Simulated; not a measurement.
# TmH2W: one candidate of a structure search, part 2 of 3

Where does this trial cell of TmH2W go when cell and atoms are let free?

DFT PBE, scalar-relativistic, plane waves, PAW; 4f electrons in the core of a trivalent norm-conserving potential.

## (4) Relaxation on the finer mesh

The end of the coarse run is made exact in the group found at a tolerance of 0.06 Å and reduced to its primitive cell.

input.yaml reads:

```yaml
crystal:
  lattice:
    - [3.0043330876, 0.0, 0.0]
    - [-1.5021665438, 2.6018287753, 0.0]
    - [0.0, 0.0, 7.5398022159]
  atoms:
    - { symbol: Tm, position: [0.0, 0.0, 0.0] }
    - { symbol: H, position: [0.0, 0.0, 0.2657779889] }
    - { symbol: H, position: [0.0, 0.0, 0.7342220111] }
    - { symbol: W, position: [0.0, 0.0, 0.5] }
basis:
  ecutwfc: 690
kpoints:
  mp_grid: { grid: [18, 18, 6] }
hamiltonian:
  xc: pbe
  pseudopotentials:
    kind: paw
    paw: { Tm: "pseudopotentials/pbe/nc/lanthanide_3plus/Tm.nc.paw" }
scf:
  occupations: { method: gaussian, width: 0.1 }
output:
  forces: true
  stress: true
  eigenvalues: true
  write_density: true
  write_potential: true
  elf: true
  volumetric_format: npy
relax:
  adjacent_minimum: "off"
  f_tol: 0.01
  max_steps: 80
  cell: { stress_tol: 0.05 }
```

On the command line:

```console
dft run input.yaml --threads 1 --pin off --max-ram 2560MiB --backend cpu --events-out ev --progress --plain --runs-dir out
```

The program printed:

```text
Warning: RAYON_NUM_THREADS=1 ignored (pool sized by the plan → 1); use --threads N
Tm: read from a norm-conserving record beside PAW files; such a site has no one-centre terms, and under a hybrid no exact exchange with its core (scaled_semilocal), whatever hamiltonian.pseudopotentials.frozen_core_exchange says
Engine: dft, x86_64-unknown-linux-gnu
Pseudopotentials: kind: paw
Pseudopotential: Tm, nc, valence charge 11, recommended cutoff 680.284656 eV (normal), <dir>
Pseudopotential: H, paw, valence charge 1, recommended cutoff 420 eV (normal), H.paw
Pseudopotential: W, paw, valence charge 14, recommended cutoff 420 eV (normal), W.paw
Functional definition: PBE
  parameter kappa = 0.804
  parameter beta = 0.06672455060314922
  exchange = pbe_x(kappa = kappa, mu = beta*pi^2/3)
  correlation = pbe_c(beta = beta)
Crystal: 4 atoms, lattice volume = 58.937 Å³
Basis set: ecut = 690 eV, 2469 PW (Γ), exchange–correlation on 54×54×144 points (8 copies of the dense FFT grid, shifted against one another)
Bands: 18, of which v1, the nominal top of the filled ones, is band 14 counted from 1 (13 counted from 0)
Symmetry: 24 space group operations
Space group: P6/mmm (ITA 191), of the structure as read, at distance tolerance 3.9e-5 Å
k-points: 148 of 1944
Non-local potential: Tm, projectors of the file, l = 0: 2, l = 1: 2, l = 2: 2, l = 3: 1
Non-local potential: H, projectors of the file, l = 0: 2, l = 1: 1
Non-local potential: W, projectors of the file, l = 0: 3, l = 1: 2, l = 2: 2, l = 3: 1
PAW form: soft (Blöchl's): semilocal exchange-correlation on the pseudo side does not see the compensation charge
PAW one-centre angular grid: H, 110 points (default); XC on 64 Gauss nodes
PAW one-centre angular grid: W, 590 points (default); XC on 64 Gauss nodes
Initial density: superposition of atomic densities (chi_scale 0.1, normalization cell, long waves kept (reshape's long-wave potential 0.23 eV rms))
Initial wavefunctions: pseudopotential atomic-orbital guess
Functional: x = pbe(κ = 0.804, μ = 0.2195149727645171), c = pbe(β = 0.06672455060314922)
SCF iter   1: F=—  HF=-11685.769467 eV  |F-HF|=—  |Δ(HF+E_count)|=         —  Δρ=2.45e-1  dr2=3.50e2  ethr=3.10e-3  ⟨swp⟩=5.5  Hψ=13182  notcnv=0
preconditioner: auto → none  [metal: Δε(μ)=0.014 eV  Ē_g=6.252 eV  σ=0.100 eV  W_gap=0.08  n_scr=4 (ndim 8)  ℏωp=16.0 eV  f_vac=0.000  D(μ)=1.15/eV (n_scr^D=4)  sad-step TF]
SCF iter   2: F=—  HF=-11661.362190 eV  |F-HF|=—  |Δ(HF+E_count)|=    2.44e1  Δρ=4.28e-2  dr2=1.69e0  ethr=3.10e-3  ⟨swp⟩=4.2  Hψ=8064  notcnv=0  defer=51
SCF iter   3: F=—  HF=-11661.179506 eV  |F-HF|=—  |Δ(HF+E_count)|=   1.83e-1  Δρ=1.59e-2  dr2=1.17e-1  ethr=3.10e-3  ⟨swp⟩=2.6  Hψ=5260  notcnv=0  defer=27
SCF iter   4: F=—  HF=-11661.208619 eV  |F-HF|=—  |Δ(HF+E_count)|=   2.91e-2  Δρ=6.92e-3  dr2=2.85e-1  ethr=4.32e-4  ⟨swp⟩=2.1  Hψ=5657  notcnv=0  defer=25
SCF iter   5: F=—  HF=-11661.186339 eV  |F-HF|=—  |Δ(HF+E_count)|=   2.23e-2  Δρ=2.04e-3  dr2=3.25e-3  ethr=4.32e-4  ⟨swp⟩=1.6  Hψ=3395  notcnv=0  defer=20
SCF iter   6: F=—  HF=-11661.186407 eV  |F-HF|=—  |Δ(HF+E_count)|=   6.78e-5  Δρ=1.31e-3  dr2=7.22e-3  ethr=1.20e-5  ⟨swp⟩=2.0  Hψ=4762  notcnv=0  defer=18
SCF iter   7: F=—  HF=-11661.185577 eV  |F-HF|=—  |Δ(HF+E_count)|=   8.30e-4  Δρ=2.18e-4  dr2=4.67e-5  ethr=1.20e-5  ⟨swp⟩=2.2  Hψ=3307  notcnv=0  defer=18
SCF iter   8: F=—  HF=-11661.185564 eV  |F-HF|=—  |Δ(HF+E_count)|=   1.34e-5  Δρ=3.54e-5  dr2=9.25e-7  ethr=1.73e-7  ⟨swp⟩=2.0  Hψ=3763  notcnv=0  defer=18
SCF iter   9: F=-11661.185564 eV  HF=-11661.185564 eV  |F-HF|=3.62e-8  |Δ(HF+E_count)|=   5.58e-8  Δρ=7.06e-6  dr2=4.56e-8  ethr=3.70e-10  ⟨swp⟩=12.4  Hψ=22491  notcnv=0
SCF 1 converged in 9 iterations: F = -11661.185564 eV  dr2 = 4.56e-8
relax step   1: F+E_penalty+E_count = -11661.18556351 eV  Δ(F+E_penalty+E_count) = +0.000e0 eV  max|allowed force component| = 1.156e-1 eV/Å  Δτ_max = 0.0000 Å  P = -1.455 GPa  Ω = 58.937 Å³  (9 SCF iters, dr2 threshold 1.00e-7 eV, accepted)
Crystal: 4 atoms, lattice volume = 55.654 Å³
Basis set: ecut = 690 eV, 2263 PW (Γ), exchange–correlation on 54×54×144 points (8 copies of the dense FFT grid, shifted against one another)
Initial density: handed on by an earlier stage of this run
Initial wavefunctions: those handed on with the density
SCF iter   1: F=—  HF=-11661.295581 eV  |F-HF|=—  |Δ(HF+E_count)|=         —  Δρ=1.92e-2  dr2=2.08e0  ethr=3.10e-3  ⟨swp⟩=6.2  Hψ=12789  notcnv=0
preconditioner: auto → none  [metal: Δε(μ)=0.000 eV  Ē_g=4.485 eV  σ=0.100 eV  W_gap=0.00  n_scr=4 (ndim 8)  ℏωp=16.5 eV  f_vac=0.000  D(μ)=2.12/eV (n_scr^D=24)]
SCF iter   2: F=—  HF=-11661.670520 eV  |F-HF|=—  |Δ(HF+E_count)|=   3.75e-1  Δρ=3.35e-2  dr2=7.26e0  ethr=3.10e-3  ⟨swp⟩=2.2  Hψ=4560  notcnv=0  defer=30  recentre
SCF iter   3: F=—  HF=-11661.174509 eV  |F-HF|=—  |Δ(HF+E_count)|=   4.96e-1  Δρ=3.31e-3  dr2=6.35e-3  ethr=3.10e-3  ⟨swp⟩=1.7  Hψ=4093  notcnv=0  defer=1
SCF iter   4: F=—  HF=-11661.173323 eV  |F-HF|=—  |Δ(HF+E_count)|=   1.19e-3  Δρ=1.31e-3  dr2=7.90e-3  ethr=2.35e-5  ⟨swp⟩=2.8  Hψ=5183  notcnv=0  defer=8
SCF iter   5: F=—  HF=-11661.172786 eV  |F-HF|=—  |Δ(HF+E_count)|=   5.37e-4  Δρ=3.30e-4  dr2=1.18e-4  ethr=2.35e-5  ⟨swp⟩=1.0  Hψ=2634  notcnv=0  defer=8
SCF iter   6: F=—  HF=-11661.172778 eV  |F-HF|=—  |Δ(HF+E_count)|=   8.05e-6  Δρ=6.38e-5  dr2=8.60e-6  ethr=4.39e-7  ⟨swp⟩=2.2  Hψ=3831  notcnv=0  defer=8
SCF iter   7: F=-11661.172777 eV  HF=-11661.172777 eV  |F-HF|=2.26e-7  |Δ(HF+E_count)|=   6.47e-7  Δρ=1.44e-5  dr2=2.93e-7  ethr=1.48e-9  ⟨swp⟩=9.5  Hψ=18749  notcnv=0
SCF 2 converged in 7 iterations: F = -11661.172777 eV  dr2 = 2.93e-7
relax step   2: F+E_penalty+E_count = -11661.17277714 eV  Δ(F+E_penalty+E_count) = +1.279e-2 eV  max|allowed force component| = 2.181e-1 eV/Å  Δτ_max = 0.0244 Å  P = +2.870 GPa  Ω = 55.654 Å³  energy of the carried Pulay correction = +3.617e-3 eV  (7 SCF iters, dr2 threshold 4.00e-7 eV, rejected (line search))
Crystal: 4 atoms, lattice volume = 57.810 Å³
Basis set: ecut = 690 eV, 2385 PW (Γ), exchange–correlation on 54×54×144 points (8 copies of the dense FFT grid, shifted against one another)
iter 1 solved again at ethr=2.98e-3 eV; its pass at ethr=3.10e-3 eV (dr2=8.05e-1 eV) is discarded
SCF iter   1: F=—  HF=-11661.246780 eV  |F-HF|=—  |Δ(HF+E_count)|=         —  Δρ=1.19e-2  dr2=8.13e-1  ethr=2.98e-3  ⟨swp⟩=1.0  Hψ=15839  notcnv=0
preconditioner: auto → none  [metal: Δε(μ)=0.005 eV  Ē_g=4.457 eV  σ=0.100 eV  W_gap=0.03  n_scr=4 (ndim 8)  ℏωp=16.2 eV  f_vac=0.000  D(μ)=2.10/eV (n_scr^D=12)]
SCF iter   2: F=—  HF=-11661.371875 eV  |F-HF|=—  |Δ(HF+E_count)|=   1.25e-1  Δρ=1.97e-2  dr2=2.67e0  ethr=2.98e-3  ⟨swp⟩=2.2  Hψ=4507  notcnv=0  defer=3  recentre
SCF iter   3: F=—  HF=-11661.194556 eV  |F-HF|=—  |Δ(HF+E_count)|=   1.77e-1  Δρ=2.35e-3  dr2=1.26e-2  ethr=2.98e-3  ⟨swp⟩=1.2  Hψ=3926  notcnv=0  defer=4
SCF iter   4: F=—  HF=-11661.193356 eV  |F-HF|=—  |Δ(HF+E_count)|=   1.20e-3  Δρ=4.83e-4  dr2=7.31e-4  ethr=4.65e-5  ⟨swp⟩=1.6  Hψ=3374  notcnv=0  defer=28
SCF iter   5: F=—  HF=-11661.193318 eV  |F-HF|=—  |Δ(HF+E_count)|=   3.82e-5  Δρ=2.01e-4  dr2=4.54e-5  ethr=2.71e-6  ⟨swp⟩=1.2  Hψ=2684  notcnv=0  defer=28
SCF iter   6: F=—  HF=-11661.193320 eV  |F-HF|=—  |Δ(HF+E_count)|=   2.80e-6  Δρ=3.06e-5  dr2=4.41e-7  ethr=1.68e-7  ⟨swp⟩=1.5  Hψ=2728  notcnv=0  defer=28
SCF iter   7: F=—  HF=-11661.193319 eV  |F-HF|=—  |Δ(HF+E_count)|=   1.70e-6  Δρ=9.73e-6  dr2=6.32e-8  ethr=1.63e-9  ⟨swp⟩=2.0  Hψ=3461  notcnv=0  defer=28
SCF iter   8: F=—  HF=-11661.193319 eV  |F-HF|=—  |Δ(HF+E_count)|=   3.29e-9  Δρ=1.11e-6  dr2=1.01e-9  ethr=2.34e-10  ⟨swp⟩=2.0  Hψ=3119  notcnv=0  defer=28
SCF iter   9: F=—  HF=-11661.193319 eV  |F-HF|=—  |Δ(HF+E_count)|=  2.98e-10  Δρ=2.61e-7  dr2=8.76e-11  ethr=3.75e-12  ⟨swp⟩=2.9  Hψ=4675  notcnv=0  defer=28
SCF iter  10: F=-11661.193319 eV  HF=-11661.193319 eV  |F-HF|=1.82e-12  |Δ(HF+E_count)|=  9.09e-12  Δρ=2.57e-8  dr2=4.61e-13  ethr=1.00e-12  ⟨swp⟩=6.9  Hψ=11177  notcnv=0
SCF 3 converged in 10 iterations: F = -11661.193319 eV  dr2 = 4.61e-13
relax step   3: F+E_penalty+E_count = -11661.19331872 eV  Δ(F+E_penalty+E_count) = -7.755e-3 eV  max|allowed force component| = 4.134e-3 eV/Å  Δτ_max = 0.0087 Å  P = -0.073 GPa  Ω = 57.810 Å³  energy of the carried Pulay correction = +1.218e-3 eV  (10 SCF iters, accepted)
Crystal: 4 atoms, lattice volume = 57.748 Å³
Basis set: ecut = 690 eV, 2361 PW (Γ), exchange–correlation on 54×54×144 points (8 copies of the dense FFT grid, shifted against one another)
iter 1 solved again at ethr=1.44e-6 eV; its pass at ethr=3.10e-3 eV (dr2=3.88e-4 eV) is discarded
SCF iter   1: F=—  HF=-11661.193424 eV  |F-HF|=—  |Δ(HF+E_count)|=         —  Δρ=2.85e-4  dr2=3.86e-4  ethr=1.44e-6  ⟨swp⟩=1.0  Hψ=12919  notcnv=0
preconditioner: auto → none  [metal: Δε(μ)=0.023 eV  Ē_g=4.408 eV  σ=0.100 eV  W_gap=0.13  n_scr=4 (ndim 8)  ℏωp=16.2 eV  f_vac=0.000  D(μ)=2.20/eV (n_scr^D=24)]
SCF iter   2: F=—  HF=-11661.193472 eV  |F-HF|=—  |Δ(HF+E_count)|=   4.79e-5  Δρ=3.83e-4  dr2=1.01e-3  ethr=1.43e-6  ⟨swp⟩=1.9  Hψ=3099  notcnv=0  recentre
SCF iter   3: F=—  HF=-11661.193399 eV  |F-HF|=—  |Δ(HF+E_count)|=   7.24e-5  Δρ=7.46e-5  dr2=6.05e-6  ethr=1.43e-6  ⟨swp⟩=1.1  Hψ=2682  notcnv=0
SCF iter   4: F=—  HF=-11661.193396 eV  |F-HF|=—  |Δ(HF+E_count)|=   2.92e-6  Δρ=1.32e-5  dr2=1.06e-7  ethr=2.24e-8  ⟨swp⟩=2.0  Hψ=3340  notcnv=0
iter 5 did not close the SCF: its close was put off for the readings that it lacked (scf_convergence_deferred on its scf_iter line)
SCF iter   5: F=-11661.193396 eV  HF=-11661.193396 eV  |F-HF|=1.57e-8  |Δ(HF+E_count)|=   1.49e-8  Δρ=5.74e-6  dr2=2.41e-8  ethr=3.91e-10  ⟨swp⟩=2.0  Hψ=4351  notcnv=0
SCF iter   6: F=-11661.193396 eV  HF=-11661.193396 eV  |F-HF|=9.82e-10  |Δ(HF+E_count)|=   4.07e-9  Δρ=1.87e-6  dr2=1.93e-9  ethr=8.91e-11  ⟨swp⟩=5.9  Hψ=14552  notcnv=0
SCF 4 converged in 6 iterations: F = -11661.193396 eV  dr2 = 1.93e-9
relax step   4: F+E_penalty+E_count = -11661.19339631 eV  Δ(F+E_penalty+E_count) = -7.759e-5 eV  max|allowed force component| = 1.127e-2 eV/Å  Δτ_max = 0.0000 Å  P = +0.031 GPa  Ω = 57.748 Å³  energy of the carried Pulay correction = +1.286e-3 eV  (6 SCF iters, dr2 threshold 4.55e-8 eV, accepted)
Crystal: 4 atoms, lattice volume = 57.760 Å³
iter 1 solved again at ethr=1.38e-8 eV; its pass at ethr=3.10e-3 eV (dr2=3.72e-6 eV) is discarded
SCF iter   1: F=—  HF=-11661.193390 eV  |F-HF|=—  |Δ(HF+E_count)|=         —  Δρ=7.82e-5  dr2=3.83e-6  ethr=1.38e-8  ⟨swp⟩=2.2  Hψ=14590  notcnv=0
preconditioner: auto → none  [metal: Δε(μ)=0.030 eV  Ē_g=4.407 eV  σ=0.100 eV  W_gap=0.17  n_scr=4 (ndim 8)  ℏωp=16.2 eV  f_vac=0.000  D(μ)=2.20/eV (n_scr^D=24)]
SCF iter   2: F=—  HF=-11661.193391 eV  |F-HF|=—  |Δ(HF+E_count)|=   9.33e-7  Δρ=4.04e-5  dr2=5.31e-6  ethr=1.38e-8  ⟨swp⟩=2.0  Hψ=3231  notcnv=0
SCF iter   3: F=—  HF=-11661.193391 eV  |F-HF|=—  |Δ(HF+E_count)|=   1.03e-7  Δρ=3.01e-5  dr2=4.00e-6  ethr=1.38e-8  ⟨swp⟩=2.0  Hψ=3146  notcnv=0
SCF iter   4: F=—  HF=-11661.193391 eV  |F-HF|=—  |Δ(HF+E_count)|=   2.83e-7  Δρ=9.18e-6  dr2=1.25e-7  ethr=1.38e-8  ⟨swp⟩=1.0  Hψ=2664  notcnv=0
SCF iter   5: F=—  HF=-11661.193391 eV  |F-HF|=—  |Δ(HF+E_count)|=   1.12e-8  Δρ=2.19e-6  dr2=1.81e-8  ethr=4.62e-10  ⟨swp⟩=1.2  Hψ=2690  notcnv=0
SCF iter   6: F=-11661.193391 eV  HF=-11661.193391 eV  |F-HF|=1.82e-12  |Δ(HF+E_count)|=   1.58e-9  Δρ=3.66e-7  dr2=3.30e-11  ethr=4.08e-11  ⟨swp⟩=7.1  Hψ=13200  notcnv=0
SCF 5 converged in 6 iterations: F = -11661.193391 eV  dr2 = 3.30e-11
relax step   5: F+E_penalty+E_count = -11661.19339052 eV  Δ(F+E_penalty+E_count) = +5.788e-6 eV  max|allowed force component| = 7.598e-4 eV/Å  Δτ_max = 0.0006 Å  P = +0.000 GPa  Ω = 57.760 Å³  energy of the carried Pulay correction = +1.273e-3 eV  (6 SCF iters, accepted)
Initial wavefunctions: pseudopotential atomic-orbital guess (no wavefunctions were taken with the density)
iter 1 solved again at ethr=8.81e-8 eV; its pass at ethr=3.10e-3 eV (dr2=2.38e-5 eV) is discarded
SCF iter   1: F=—  HF=-11661.192229 eV  |F-HF|=—  |Δ(HF+E_count)|=         —  Δρ=6.71e-5  dr2=1.52e-7  ethr=8.81e-8  ⟨swp⟩=3.3  Hψ=19695  notcnv=0
preconditioner: auto → none  [metal: Δε(μ)=0.029 eV  Ē_g=4.407 eV  σ=0.100 eV  W_gap=0.16  n_scr=4 (ndim 8)  ℏωp=16.2 eV  f_vac=0.000  D(μ)=2.19/eV (n_scr^D=24)]
SCF iter   2: F=—  HF=-11661.192227 eV  |F-HF|=—  |Δ(HF+E_count)|=   1.14e-6  Δρ=3.37e-5  dr2=3.83e-8  ethr=5.64e-10  ⟨swp⟩=2.6  Hψ=4589  notcnv=0
SCF iter   3: F=—  HF=-11661.192228 eV  |F-HF|=—  |Δ(HF+E_count)|=   1.98e-7  Δρ=2.13e-6  dr2=2.87e-8  ethr=1.42e-10  ⟨swp⟩=2.0  Hψ=4324  notcnv=0
SCF iter   4: F=—  HF=-11661.192228 eV  |F-HF|=—  |Δ(HF+E_count)|=   2.09e-9  Δρ=7.16e-7  dr2=1.99e-10  ethr=1.06e-10  ⟨swp⟩=1.0  Hψ=2664  notcnv=0
iter 5 did not close the SCF: its close was put off for the readings that it lacked (scf_convergence_deferred on its scf_iter line)
SCF iter   5: F=-11661.192228 eV  HF=-11661.192228 eV  |F-HF|=1.82e-11  |Δ(HF+E_count)|=  1.02e-10  Δρ=2.77e-7  dr2=7.54e-12  ethr=1.00e-12  ⟨swp⟩=1.6  Hψ=2789  notcnv=0
SCF iter   6: F=-11661.192228 eV  HF=-11661.192228 eV  |F-HF|=5.46e-12  |Δ(HF+E_count)|=  1.64e-11  Δρ=4.52e-8  dr2=1.35e-12  ethr=1.00e-12  ⟨swp⟩=4.5  Hψ=10921  notcnv=0
SCF 6 converged in 6 iterations: F = -11661.192228 eV  dr2 = 1.35e-12
relax step   6: F+E_penalty+E_count = -11661.19222765 eV  Δ(F+E_penalty+E_count) = +1.163e-3 eV  max|allowed force component| = 7.352e-4 eV/Å  Δτ_max = 0.0000 Å  P = -0.032 GPa  Ω = 57.760 Å³  stress off target by 3.34e-2 GPa  SCF on the basis re-selected at this cell (its energy is not comparable with the rows above)  (6 SCF iters)
basis re-selected at this cell: Δ(F+E_penalty+E_count) = +1.163e-3 eV, ΔP = -0.032 GPa vs the last step (what re-selecting the basis moved, of the pressure what is left beyond the Pulay correction that the steps carried, after the strain that the cell walked since its last selection, with what the two solves' SCF thresholds leave and, on support functions, any second-order correction that the steps lacked; it is no measure of the basis error at this ecutwfc). This SCF's stress stands 3.34e-2 GPa from its target on what of the cell is left free (relax.cell.stress_tol is 5.00e-2 GPa) and its largest allowed force component is 7.35e-4 eV/Å (relax.f_tol is 1.00e-2 eV/Å): within both
SCF converged after 6 iterations
Free energy (F): -11661.192228 eV
Harris-Foulkes:  -11661.192228 eV  (|F-HF|=5.46e-12)
Internal energy: -11661.181254 eV  (E = F + TS)
E sigma→0 (E₀):  -11661.186741 eV
Entropy (-TS):   -0.010973 eV (-2.743 meV/atom)
Fermi energy:    10.772488 eV
--- Per-component energies (eV) ---
  E_band       = -368.063949
  E_kinetic    = 789.340850
  E_local      = -1778.955542  (includes V_loc(G=0)·N_el)
  E_nonlocal   = -13.591122
  E_hartree    = 615.931374
  E_xc         = -600.530220
  E_vxc        = -470.936628  (∫ρ·V_xc dr)
  E_paw        = -8563.122929  (= ΣΔE_a)
  E_vpaw       = -125.784275  (= ΣTr[D̂ρ^β])
  E_aug_tail   = 0.000005  (compensation charges beyond the density's cutoff)
  E_ewald      = -2110.253671
  E_smearing   = -0.010973  (= −TS)
  E_closure    = -0.000000  (closes the sum)
  Σ components = -11661.192228   (vs F -11661.192228, Δ=0.00e0)
--- Forces (eV/Å), atoms counted from 1 ---
  atom   1  Tm     0.00000000    -0.00000000     0.00000000
  atom   2  H      0.00000000    -0.00000000     0.00073521
  atom   3  H      0.00000000    -0.00000000    -0.00073521
  atom   4  W      0.00000000     0.00000000     0.00000000
  max |Σ_I F_I| component: 4.52e-21 eV/Å
--- Stress (GPa, compression-positive) ---
       -0.033367       0.000000       0.000000
        0.000000      -0.033367       0.000000
        0.000000       0.000000      -0.028622
  P = ⅓ Tr σ = -0.0318 GPa (-0.318 kbar)
--- Band table (eV; the first three rows and the last of 148) ---
  k-point 0: bands = ["-63.2327", "-41.3282", "-27.6029", "-27.0260", "-27.0260", "-14.3111", "-13.3998", "-13.3998", "3.0429", "6.0720", "6.4366", "7.3311", "10.9197", "10.9197", "13.1406", "13.1406", "13.2679", "13.6798"]
  k-point 1: bands = ["-63.2327", "-41.3282", "-27.6029", "-27.0260", "-27.0260", "-14.3116", "-13.3999", "-13.3999", "3.1592", "5.7217", "6.4501", "7.4860", "10.9199", "10.9199", "13.1435", "13.1435", "13.5200", "13.6794"]
  k-point 2: bands = ["-63.2327", "-41.3282", "-27.6028", "-27.0260", "-27.0260", "-14.3125", "-13.4000", "-13.4000", "3.4725", "5.0820", "6.4608", "7.6740", "10.9202", "10.9202", "13.1495", "13.1495", "13.6786", "13.6786"]
  k-point 147: bands = ["-63.1908", "-41.1176", "-27.5216", "-27.4032", "-27.4032", "-14.6457", "-14.6457", "-13.9770", "6.5359", "7.9175", "9.8932", "9.8932", "9.9585", "9.9585", "12.0929", "12.0929", "12.3698", "12.3698"]
--- Relaxed structure (5 steps of the walk, 4 accepted, 1 SCFs on fresh bases) ---
  F+E_penalty+E_count = -11661.19222765 eV   max|allowed force component| = 7.352e-4 eV/Å   (the final SCF, on the basis selected at the relaxed cell)
  cell:  # Å, volume = 57.7597 Å³
    - [2.982025753972991, 0.0, 0.0]
    - [-1.4910128769864954, 2.5825100576800546, -6.105124831523669e-19]
    - [0.0, -1.769195350982842e-18, 7.500172679759868]
  atoms:
    - { symbol: Tm, position: [-6.030193669297011e-37, -4.548073997272191e-37, -4.527839539413356e-72] }
    - { symbol: H, position: [-3.2771346191798654e-20, -6.554269238359731e-20, 0.2645556713229914] }
    - { symbol: H, position: [3.277134619179862e-20, 6.554269238359724e-20, 0.7354443286770084] }
    - { symbol: W, position: [0.0, 0.0, 0.49999999999999994] }
```

Run time: 4.7 min. Hardware: 1 thread of AMD EPYC (Zen 3), shared host; peak memory 0.58 GiB.

The steps of the relaxation:

```
step  E - E(step 1) (eV/cell)  largest force component (eV/Å)  pressure (GPa)  volume (Å³)
   1                   0.0000                          0.1156           -1.46        58.94
   2                   0.0128                          0.2181            2.87        55.65
   3                  -0.0078                          0.0041           -0.07        57.81
   4                  -0.0078                          0.0113            0.03        57.75
   5                  -0.0078                          0.0008            0.00        57.76
   6                  -0.0067                          0.0007           -0.03        57.76
```

Step 1 is the start. Step 6 repeats the geometry before it on a plane-wave basis chosen anew for that cell, so its energy need not be comparable with the rows above. Step 2 was tried and not accepted.

|  | before | after | change |
| --- | --- | --- | --- |
| a (Å) | 3.004 | 2.982 | -0.7 % |
| b (Å) | 3.004 | 2.982 | -0.7 % |
| c (Å) | 7.540 | 7.500 | -0.5 % |
| volume (Å³/atom) | 14.73 | 14.44 | -2.0 % |
| shortest distance (Å) | 1.766 | 1.766 | 0.0 % |
| space group (0.01 Å) | P6/mmm | P6/mmm | same |

The run keeps the 24 symmetry operations of the start, so it could not have lowered the symmetry.

Density in a lattice plane of the grid's cell (edges 2.98 and 7.50 Å, at 0.000 of the third edge), which holds Tm and H and W.

Ten even steps from '0' (0.06 e/Å³) to '9' (5.31 e/Å³):
```
6631000136
3210000012
0000000000
1000000000
3100000001
2100000001
1100000001
4310000013
9841000148
6972000279
9841000148
4310000013
1100000001
2100000001
3100000001
1000000000
0000000000
3210000012
6631000136
2451000154
```
Columns run along the first of these edges and rows up along the second, over one cell in 10 and 20 even steps from the bottom left corner. Atoms in the plane (fractional): Tm at (1.00, 0.00), H at (1.00, 0.26), H at (0.00, 0.74), W at (0.00, 0.50).

ELF in the same plane.

Ten even steps from '0' (0.00) to '9' (0.99):
```
6784121487
8741111147
2210010012
8863101368
9995111599
9984111489
5432222234
6421232124
5663242366
0374242473
5663242366
6421232124
5432222234
9984111489
9995111599
8863101368
2210010012
8741111147
6784121487
0486222684
```
Columns run along the first of these edges and rows up along the second, over one cell in 10 and 20 even steps from the bottom left corner. Atoms in the plane (fractional): Tm at (1.00, 0.00), H at (1.00, 0.26), H at (0.00, 0.74), W at (0.00, 0.50).

Both are smooth fields of the valence electrons: close to the nuclei they are not physical.

Outside the cores ELF peaks at 1.00 at H; 0.58 between the atoms, 1.7 Å from W.

(Part 2 of 3 ends here.)
